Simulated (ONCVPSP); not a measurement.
# Cu: generating and testing an ONCV potential

Aim: build the potential from the settings below, then test how well it stands in for the atom: other configurations, scattering, ghost states and the plane-wave cutoff that it needs.

Program: ONCVPSP 4.0.1.1 (patched build). Reference atom: PBE, scalar-relativistic, spherical and spin-unpolarised. All values are calculated.

## (1) The design

The settings as typed:

* element: copper (Cu, Z = 29)
* type: optimised norm-conserving Vanderbilt (ONCV)
* frozen core: [Ne]
* valence charge: 19
* reference configuration: 3s2 3p6 3d10 4s0.75 4p0.25
* partial waves: 3s+4s: rc 1.00 bohr, ncon 5, nbas 10, qcut 16.3 1/bohr, 2 projectors; 3p+4p: rc 1.25 bohr, ncon 4, nbas 7, qcut 10.4 1/bohr, 2 projectors; 3d: rc 1.45 bohr, ncon 4, nbas 9, qcut 12.4 1/bohr, 1 projector
* local potential: polynomial inside 0.85 bohr (lpopt 5, dvloc0 0 Ha)
* core correction: Teter function, fcfact 2, rcfact 1.5

An earlier all-electron run gives the scale for the radii.

All-electron outer shells of the reference configuration (PBE, scalar-relativistic, ld1.x):

```json
{"shell": "2s", "level (eV)": "-1063.03", "outermost node (bohr)": "0.07", "outermost maximum (bohr)": "0.20"}
{"shell": "2p", "level (eV)": "-917.54", "outermost node (bohr)": "–", "outermost maximum (bohr)": "0.16"}
{"shell": "3s", "level (eV)": "-115.30", "outermost node (bohr)": "0.29", "outermost maximum (bohr)": "0.61"}
{"shell": "3p", "level (eV)": "-72.75", "outermost node (bohr)": "0.26", "outermost maximum (bohr)": "0.62"}
{"shell": "3d", "level (eV)": "-5.64", "outermost node (bohr)": "–", "outermost maximum (bohr)": "0.60"}
{"shell": "4s", "level (eV)": "-5.04", "outermost node (bohr)": "0.89", "outermost maximum (bohr)": "2.24"}
{"shell": "4p", "level (eV)": "-1.02", "outermost node (bohr)": "0.97", "outermost maximum (bohr)": "3.56"}
```

## (2) Generating the potential

Input file Cu.dat:

```
# ATOM AND REFERENCE CONFIGURATION
# atsym  z   nc   nv     iexc    psfile
  Cu 29.00    3    5        4      upf
#
#   n    l    f
    1    0    2.00
    2    0    2.00
    2    1    6.00
    3    0    2.00
    3    1    6.00
    3    2   10.00
    4    0    0.75
    4    1    0.25
#
# PSEUDOPOTENTIAL AND OPTIMIZATION
# lmax
    2
#
#   l,   rc,      ep,       ncon, nbas, qcut
    0    1.00    0.00    5   10   16.30
    1    1.25    0.00    4    7   10.40
    2    1.45    0.00    4    9   12.40
#
# LOCAL POTENTIAL
# lloc, lpopt,  rc(5),   dvloc0
    4    5    0.85    0.00
#
# VANDERBILT-KLEINMAN-BYLANDER PROJECTORs
# l, nproj, debl
    0    2    3.60
    1    2    0.70
    2    1    1.60
#
# MODEL CORE CHARGE
# icmod, fcfact, rcfact
    3    2.00    1.50
#
# LOG DERIVATIVE ANALYSIS
# epsh1, epsh2, depsh
   -6.00    5.00    0.04
#
# OUTPUT GRID
# rlmax, drl
    6.00    0.01
#
# TEST CONFIGURATIONS
# ncnf
    4
# nvcnf
#   n    l    f
    5
    3    0    2.00
    3    1    6.00
    3    2   10.00
    4    0    1.00
    4    1    0.00
#
    5
    3    0    2.00
    3    1    6.00
    3    2   10.00
    4    0    0.00
    4    1    0.00
#
    5
    3    0    2.00
    3    1    6.00
    3    2    9.00
    4    0    0.00
    4    1    0.00
#
    5
    3    0    2.00
    3    1    6.00
    3    2    9.00
    4    0    1.00
    4    1    1.00
#
```

Launch:

```sh
$ oncvpsp.x < Cu.dat > Cu.out
```

The output, Cu.out (without the consistency checks and plot data):

```text
ONCVPSP  (Optimized Norm-Conservinng Vanderbilt PSeudopotential)
scalar-relativistic version 4.0.1.1, modified

#   n    l    f        energy (Ha)
    1    0    2.00    -3.2529656E+02
    2    0    2.00    -3.9065817E+01
    2    1    6.00    -3.3718988E+01
    3    0    2.00    -4.2373485E+00
    3    1    6.00    -2.6734696E+00
    3    2   10.00    -2.0720347E-01
    4    0    0.75    -1.8521822E-01
    4    1    0.25    -3.7557355E-02

Reference configufation results
  iterations    46
  all-electron total energy (Ha)   -1.65481287D+03

Begin loop to  construct optimized pseudo wave functions
and semi-local pseudopoentials for all angular momenta

Calculating optimized projector #   1

 for l=   0

    Fraction of norm inside rc  0.863711
    Optimizing pswf for qcut=  16.29 a_B^-1,  ecut= 132.66 Ha
    Residual kinetic energy error=  5.69D-08 Ha

    Energy error per electron        Cutoff
         Ha          eV             Ha
         0.01000     0.27211       67.03
         0.00100     0.02721       84.64
         0.00010     0.00272       99.23
         0.00001     0.00027      111.19

Calculating optimized projector #   2

 for l=   0

    Fraction of norm inside rc  0.023166
    Optimizing pswf for qcut=  16.29 a_B^-1,  ecut= 132.66 Ha
    Residual kinetic energy error=  4.65D-09 Ha

    Energy error per electron        Cutoff
         Ha          eV             Ha
         0.01000     0.27211       43.07
         0.00100     0.02721       65.46
         0.00010     0.00272       83.81
         0.00001     0.00027       99.07

Calculating optimized projector #   1

 for l=   1

    Fraction of norm inside rc  0.930702
    Optimizing pswf for qcut=  10.41 a_B^-1,  ecut=  54.19 Ha
    Residual kinetic energy error=  7.40D-06 Ha

    Energy error per electron        Cutoff
         Ha          eV             Ha
         0.01000     0.27211       33.54
         0.00100     0.02721       41.49
         0.00010     0.00272       47.69
         0.00001     0.00027       53.77

Calculating optimized projector #   2

 for l=   1

    Fraction of norm inside rc  0.008167
    Optimizing pswf for qcut=  10.41 a_B^-1,  ecut=  54.19 Ha
    Residual kinetic energy error=  2.73D-07 Ha

    Energy error per electron        Cutoff
         Ha          eV             Ha
         0.01000     0.27211       16.59
         0.00100     0.02721       27.78
         0.00010     0.00272       37.23
         0.00001     0.00027       44.99

Calculating optimized projector #   1

 for l=   2

    Fraction of norm inside rc  0.802975
    Optimizing pswf for qcut=  12.39 a_B^-1,  ecut=  76.81 Ha
    Residual kinetic energy error=  8.77D-06 Ha

    Energy error per electron        Cutoff
         Ha          eV             Ha
         0.01000     0.27211       45.65
         0.00100     0.02721       54.34
         0.00010     0.00272       61.37
         0.00001     0.00027       71.51

Construct Vanderbilt / Kleinmman-Bylander projectors

B matrix Hermiticity error, ll=   0
   1   2    4.4461E-04

  Orthonormal projector coefficients  2.9950E+01  9.7128E-01

B matrix Hermiticity error, ll=   1
   1   2    1.2953E-04

  Orthonormal projector coefficients -1.0726E+01  3.0159E+00

Model core correction analysis
  based on d2Exc/dn_idn_j

d2excae - all-electron derivatives

   -4.335279D-02   -4.011277D-02   -2.763008D-02   -1.605788D-03
   -3.937787D-04
   -4.011295D-02   -3.845535D-02   -2.730910D-02   -1.950429D-03
   -4.525558D-04
   -2.763044D-02   -2.730932D-02   -2.472869D-02   -7.496440D-03
   -2.573853D-03
   -1.605614D-03   -1.950019D-03   -7.494574D-03   -3.541053D-02
   -2.397193D-02
   -3.937754D-04   -4.525201D-04   -2.572810D-03   -2.394248D-02
   -3.594274D-02

d2excps - pseudofunction derivatives with no core correction

   -4.440888D-02   -4.174953D-02   -2.940743D-02   -1.778982D-03
   -4.426722D-04
   -4.174959D-02   -4.022074D-02   -2.851363D-02   -2.141117D-03
   -5.024039D-04
   -2.940771D-02   -2.851380D-02   -2.552409D-02   -7.456972D-03
   -2.564486D-03
   -1.778819D-03   -2.140724D-03   -7.455104D-03   -3.541023D-02
   -2.397754D-02
   -4.426707D-04   -5.023724D-04   -2.563458D-03   -2.394808D-02
   -3.593766D-02

rms 2nd derivative error    8.851512E-04

rmatch, rhocmatch    0.3671   58.8624

Teter function model core charge with specified parameters

d2excps - pseudofunction derivatives with core correction

   -4.208510D-02   -3.931207D-02   -2.853202D-02   -1.658239D-03
   -4.065082D-04
   -3.931224D-02   -3.727996D-02   -2.771022D-02   -2.007504D-03
   -4.569169D-04
   -2.853227D-02   -2.771033D-02   -2.518556D-02   -7.411105D-03
   -2.552617D-03
   -1.658070D-03   -2.007099D-03   -7.409237D-03   -3.540404D-02
   -2.397556D-02
   -4.065049D-04   -4.568813D-04   -2.551589D-03   -2.394610D-02
   -3.593696D-02

rms 2nd derivative error    5.081731E-04

Pseudoatom total energy -191.557242

Diagnostic tests using Vanderbilt-Kleinman-Bylander pseudopotentials
  1 or more projectors used as specified by nproj input data

   l    rcore       rmatch      e in        delta e   norm test  slope test

   0   1.0029254   1.0333764  -4.2373485   0.0000359   1.0002245   1.0002413
   0   1.0029254   1.0333764  -0.1852182   0.0000115   1.0001400   1.0000877

   1   1.2513936   1.2893886  -2.6734696  -0.0005603   1.0005014   1.0003658
   1   1.2513936   1.2893886  -0.0375574  -0.0000081   0.9995140   0.9999340

   2   1.4532604   1.4973846  -0.2072035  -0.0000019   0.9999991   1.0000076

 Testing for bound ghosts
   n   l    E NL Schr. Eq   E Basis Diag.   E Cutoff

   1   0       -4.237313       -4.237266    445.62
   2   0       -0.185207        0.249270    445.62

   2   1       -2.674030       -2.674018    142.93
   3   1       -0.037565        0.300671    142.93

   3   2       -0.207205       -0.204049    163.22

 Testing for highly-localized positive-energy ghosts
       l    <radius>/rc     E Basis Diag.   E Cutoff

Test configuration 0

   n   l     f        eae           eps        diff
   1   0  2.0000 -325.29655618
   2   0  2.0000  -39.06581687
   2   1  6.0000  -33.71898781
   3   0  2.0000   -4.23734846   -4.23731255    3.59D-05
   3   1  6.0000   -2.67346961   -2.67402989   -5.60D-04
   3   2 10.0000   -0.20720347   -0.20720539   -1.92D-06
   4   0  0.7500   -0.18521822   -0.18520672    1.15D-05
   4   1  0.2500   -0.03755736   -0.03756543   -8.08D-06

    Total energies and differences
      AE_ref= -1.65481287D+03  AE_tst= -1.65481287D+03  dif=  0.00D+00
      PS_ref= -1.91557242D+02  PS_tst= -1.91557242D+02  dif=  2.84D-13
      PSP excitation error= -2.84D-13

Test configuration 1

   n   l     f        eae           eps        diff
   1   0  2.0000 -325.27451999
   2   0  2.0000  -39.04522397
   2   1  6.0000  -33.69828223
   3   0  2.0000   -4.21529237   -4.21541659   -1.24D-04
   3   1  6.0000   -2.65123870   -2.65196213   -7.23D-04
   3   2 10.0000   -0.18516466   -0.18515067    1.40D-05
   4   0  1.0000   -0.16941097   -0.16943907   -2.81D-05

    Total energies and differences
      AE_ref= -1.65481287D+03  AE_tst= -1.65484922D+03  dif= -3.64D-02
      PS_ref= -1.91557242D+02  PS_tst= -1.91593575D+02  dif= -3.63D-02
      PSP excitation error= -1.82D-05

Test configuration 2

   n   l     f        eae           eps        diff
   1   0  2.0000 -325.59186900
   2   0  2.0000  -39.35290449
   2   1  6.0000  -34.00678728
   3   0  2.0000   -4.53200588   -4.53116206    8.44D-04
   3   1  6.0000   -2.96913099   -2.96886111    2.70D-04
   3   2 10.0000   -0.50194273   -0.50203067   -8.79D-05

    Total energies and differences
      AE_ref= -1.65481287D+03  AE_tst= -1.65454971D+03  dif=  2.63D-01
      PS_ref= -1.91557242D+02  PS_tst= -1.91294207D+02  dif=  2.63D-01
      PSP excitation error=  1.27D-04

Test configuration 3

psatom: WARNING lschvkbb convergence error n,l,iter=   3   1   3
ea(ii),et,emin,emax -3.756543E-02 -4.132198E-02 -4.132198E-02 -4.132198E-02
run_config: WARNING for fully non-local PS atom, stg. 1
 WARNING no output for configuration 4

Test configuration 4

   n   l     f        eae           eps        diff
   1   0  2.0000 -325.54362791
   2   0  2.0000  -39.33152064
   2   1  6.0000  -33.98272063
   3   0  2.0000   -4.48747822   -4.48959608   -2.12D-03
   3   1  6.0000   -2.91886881   -2.92156275   -2.69D-03
   3   2  9.0000   -0.42582113   -0.42553463    2.86D-04
   4   0  1.0000   -0.26246924   -0.26273555   -2.66D-04
   4   1  1.0000   -0.07749911   -0.07754038   -4.13D-05

    Total energies and differences
      AE_ref= -1.65481287D+03  AE_tst= -1.65459886D+03  dif=  2.14D-01
      PS_ref= -1.91557242D+02  PS_tst= -1.91343319D+02  dif=  2.14D-01
      PSP excitation error=  9.27D-05
```

Run time: 3.1 s. Hardware: 1 thread of Intel Xeon 6975P-C, shared host.

Partial waves on a coarse radial grid (AE all-electron, PS pseudo):

```tsv
r (bohr)	3d AE	3d PS	3p AE	3p PS
0.072	0.0488	0.0057	-0.4936	0.0444
0.145	0.2205	0.0438	-0.6295	0.1726
0.217	0.4363	0.1346	-0.2897	0.3609
0.290	0.6364	0.2842	0.2045	0.5848
0.362	0.7881	0.4733	0.6424	0.8056
0.435	0.8916	0.6788	0.9628	0.9991
0.507	0.9493	0.8627	1.1514	1.1383
0.580	0.9718	1.0026	1.2343	1.2159
0.652	0.9681	1.0800	1.2385	1.2307
0.725	0.9468	1.0970	1.1905	1.1932
0.798	0.9142	1.0638	1.1112	1.1183
0.870	0.8755	0.9994	1.0170	1.0235
0.942	0.8337	0.9218	0.9169	0.9208
1.015	0.7901	0.8437	0.8161	0.8175
1.088	0.7467	0.7743	0.7200	0.7202
1.160	0.7050	0.7168	0.6321	0.6319
1.232	0.6650	0.6688	0.5520	0.5517
1.305	0.6263	0.6271	0.4791	0.4788
1.378	0.5897	0.5898	0.4143	0.4141
1.450	0.5557	0.5557	0.3581	0.3579
1.522	0.5238	0.5238	0.3087	0.3085
1.595	0.4934	0.4934	0.2651	0.2649
1.668	0.4649	0.4649	0.2272	0.2271
1.740	0.4387	0.4387	0.1949	0.1948
1.812	0.4140	0.4140	0.1670	0.1669
1.885	0.3907	0.3907	0.1427	0.1426
```

Densities times 4π (e/bohr³); a dash where the program caps the true core:

```tsv
r (bohr)	pseudo valence	true core	model core
0.072	2.595	–	111.5
0.217	23.77	–	71.51
0.362	56.7	64.47	28.14
0.507	71.04	4.84	6.06
0.652	56.97	0.343	0.5229
0.798	33.65	0.02341	0.002196
0.942	17.12	0.001682	0.002248
1.088	8.461	0.0001186	1.217e-05
1.232	4.5	8.836e-06	0.0001015
1.378	2.561	6.89e-07	5.504e-08
1.522	1.559	6.385e-08	9.986e-06
1.668	0.9911	0	0
1.812	0.6637	0	0
```

## (3) The configuration tests of the same run

1 test gave no usable energy difference (3s2 3p6 3d9 4s0 4p0).

The tests as a table, with energies relative to 3s2 3p6 3d10 4s0.75 4p0.25.

```tsv
valence configuration	charge	ΔE all-electron (eV)	error AE − PS (meV)
3s2 3p6 3d10 4s1 4p0	0	-0.989	-0.5
3s2 3p6 3d10 4s0 4p0	+1	7.161	+3.5
3s2 3p6 3d9 4s1 4p1	0	5.824	+2.5
```

## (4) Does it scatter like the atom?

Taken from the files of the generation run. The phase is arctan(r·R′/R) of the radial function R, unwrapped, with energies in Ha. A pole is an energy at which the radial function vanishes at the test radius. The pseudo phase is shifted by a multiple of π to meet the all-electron one at the reference energy. Levels narrower than the energy grid can be missing from the poles. The last column is the largest difference on the grid between −0.5 and +0.5 Ha.

```tsv
channel	radius (bohr)	reference (Ha)	poles AE	poles PS	window around the reference with phases within 0.05 rad (Ha)	largest difference near zero (rad)
s	1.01	-0.19	-2.22	-2.22	the whole range	0.000
p	1.27	-0.04	-2.00	-2.00	the whole range	0.000
d	1.47	-0.21	0.32	0.34	below 1.4	0.009
```

Phases (rad) along the scan:

```tsv
E (Ha)	d AE	d PS	p AE	p PS
-5.96	1.332	1.332	1.187	1.187
-5.40	1.317	1.318	1.131	1.131
-4.84	1.300	1.300	1.042	1.042
-4.28	1.278	1.279	0.868	0.868
-3.72	1.250	1.251	0.401	0.401
-3.16	1.213	1.215	-0.716	-0.717
-2.60	1.160	1.163	-1.336	-1.337
-2.04	1.075	1.080	-1.560	-1.560
-1.48	0.908	0.916	-1.680	-1.680
-0.92	0.424	0.439	-1.767	-1.767
-0.36	-0.894	-0.893	-1.846	-1.846
0.20	-1.506	-1.502	-1.931	-1.931
0.76	-1.743	-1.727	-2.035	-2.036
1.32	-1.930	-1.890	-2.181	-2.181
1.88	-2.179	-2.079	-2.405	-2.405
2.44	-2.643	-2.376	-2.765	-2.765
3.00	-3.415	-2.909	-3.265	-3.265
3.56	-3.995	-3.583	-3.730	-3.730
4.12	-4.273	-4.024	-4.038	-4.039
4.68	-4.420	-4.255	-4.226	-4.227
```

## (5) Convergence and ghost test

Read off the output, the cutoffs (Ha) at which the residual kinetic energy of the hardest occupied pseudo-wave falls to 1 and 0.1 mHa per electron: 85 Ha and 99 Ha.

The program's own ghost test: no bound ghost flagged; no localised positive-energy state flagged.

Cutoff (Ha) at which the first wave of each channel reaches a given error (Ha per electron):

```tsv
error	s	p	d
1.0e-02	67.0	33.5	45.7
3.2e-03	76.2	37.7	50.2
1.0e-03	84.6	41.5	54.3
3.2e-04	92.3	44.9	58.0
1.0e-04	99.2	47.7	61.4
3.2e-05	105.6	50.6	64.8
1.0e-05	111.2	53.8	71.5
```

## (6) Results

| quantity | value |
| --- | --- |
| cutoffs for 1 and 0.1 mHa per electron, occupied waves | 85 Ha and 99 Ha |
| bound ghosts | none found |
| GHOST(+) flags | none at low energy |
| largest miss of a reference level | 15 meV (3p) |
| largest test error (AE − PS) | +3.5 meV, for 3s2 3p6 3d10 4s0 4p0 (1 test unsolved) |
| largest phase difference near zero energy, channels read | 0.009 rad |
| rms error of d²Exc/dn², without and with the model core | 0.89 and 0.51 mHa |

In words: By total energies transferability is very good where solved: the largest error is 3.5 meV on 7.2 eV, for 3s2 3p6 3d10 4s0 4p0. Of the tests 1 gave no usable energy difference, which is a warning in itself. It counts as very hard, with 85 Ha needed at the looser tolerance. At the looser tolerance the 3s wave is the slowest; 4s needs 65 Ha. The program's ghost test flags no bound state. Near zero energy the phases of the channels with partial waves agree within 0.009 rad.
